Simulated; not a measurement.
**SrCa2: a trial structure relaxed**

Where does SrCa2 go from the start given, marcasite type (Pnnm, No. 58)?

Method: DFT PBE, scalar-relativistic, plane waves, PAW.

**1. The structure to begin with**

Symmetry: Pnnm, No. 58, orthorhombic system. The conventional cell has a = 5.591 Å, b = 6.824 Å, c = 4.260 Å, α = 90.00°, β = 90.00°, γ = 90.00°. Around Sr (site symmetry 2/m) lie 6 Ca at 2.82 to 2.83 Å. Ca (site symmetry m) is surrounded by 1 Ca at 2.79 Å and 3 Sr at 2.82 to 2.83 Å.

As a file:

```
CELL_PARAMETERS angstrom
5.59109 0.00000 0.00000
0.00000 6.82388 0.00000
0.00000 0.00000 4.25993
ATOMIC_POSITIONS crystal
Sr 0.00000 0.00000 0.00000
Sr 0.50000 0.50000 0.50000
Ca 0.20040 0.37870 0.00000
Ca 0.79960 0.62130 0.00000
Ca 0.70040 0.12130 0.50000
Ca 0.29960 0.87870 0.50000
```

**2. Probe: one point at the start**

File input.yaml:

```yaml
crystal:
  lattice:
    - [5.591090435, 0.0, 0.0]
    - [0.0, 6.8238827282, 0.0]
    - [0.0, 0.0, 4.2599263486]
  atoms:
    - { symbol: Sr, position: [0.0, 0.0, 0.0] }
    - { symbol: Sr, position: [0.5, 0.5, 0.5] }
    - { symbol: Ca, position: [0.2004, 0.3787, 0.0] }
    - { symbol: Ca, position: [0.7996, 0.6213, 0.0] }
    - { symbol: Ca, position: [0.7004, 0.1213, 0.5] }
    - { symbol: Ca, position: [0.2996, 0.8787, 0.5] }
basis:
  ecutwfc: 420
kpoints:
  mp_grid: { grid: [4, 4, 4] }
hamiltonian:
  xc: pbe
scf:
  occupations: { method: gaussian, width: 0.1 }
  lower_state_search: "off"
output:
  forces: true
  stress: true
  eigenvalues: true
```

On the command line:

```sh
$ dft run input.yaml --threads 1 --pin off --max-ram 2560MiB --backend cpu --events-out ev --progress --plain --runs-dir out
```

Output, cut to the lines that bear on the results:

```text
[...]
SCF converged after 8 iterations
Free energy (F): -14347.383674 eV
[...]
E sigma→0 (E₀):  -14347.376668 eV
Entropy (-TS):   -0.014011 eV (-2.335 meV/atom)
Fermi energy:    9.494454 eV
[...]
--- Forces (eV/Å), atoms counted from 1 ---
  atom   1  Sr     0.00000000    -0.00000000     0.00000000
  atom   2  Sr     0.00000000     0.00000000     0.00000000
  atom   3  Ca    -0.11774873    -0.37657278     0.00000000
  atom   4  Ca     0.11774873     0.37657278     0.00000000
  atom   5  Ca    -0.11774873     0.37657278     0.00000000
  atom   6  Ca     0.11774873    -0.37657278     0.00000000
[...]
--- Stress (GPa, compression-positive) ---
       13.376278       0.000000       0.000000
        0.000000      14.298354       0.000000
        0.000000       0.000000       9.681163
  P = ⅓ Tr σ = 12.4519 GPa (124.519 kbar)
--- Band table (eV; the first three rows and the last of 27) ---
[...]
```

Wall time 5.4 s (1 thread of INTEL XEON PLATINUM 8581C at 2.10GHz (Emerald Rapids), shared host); peak memory 0.46 GiB.

From the probe: pressure 12.5 GPa, largest force 0.39 eV/Å, gap on this mesh none (metal). Stress or forces are large, so a loose relaxation on a coarse mesh comes first.

[end of part 1 of 3]
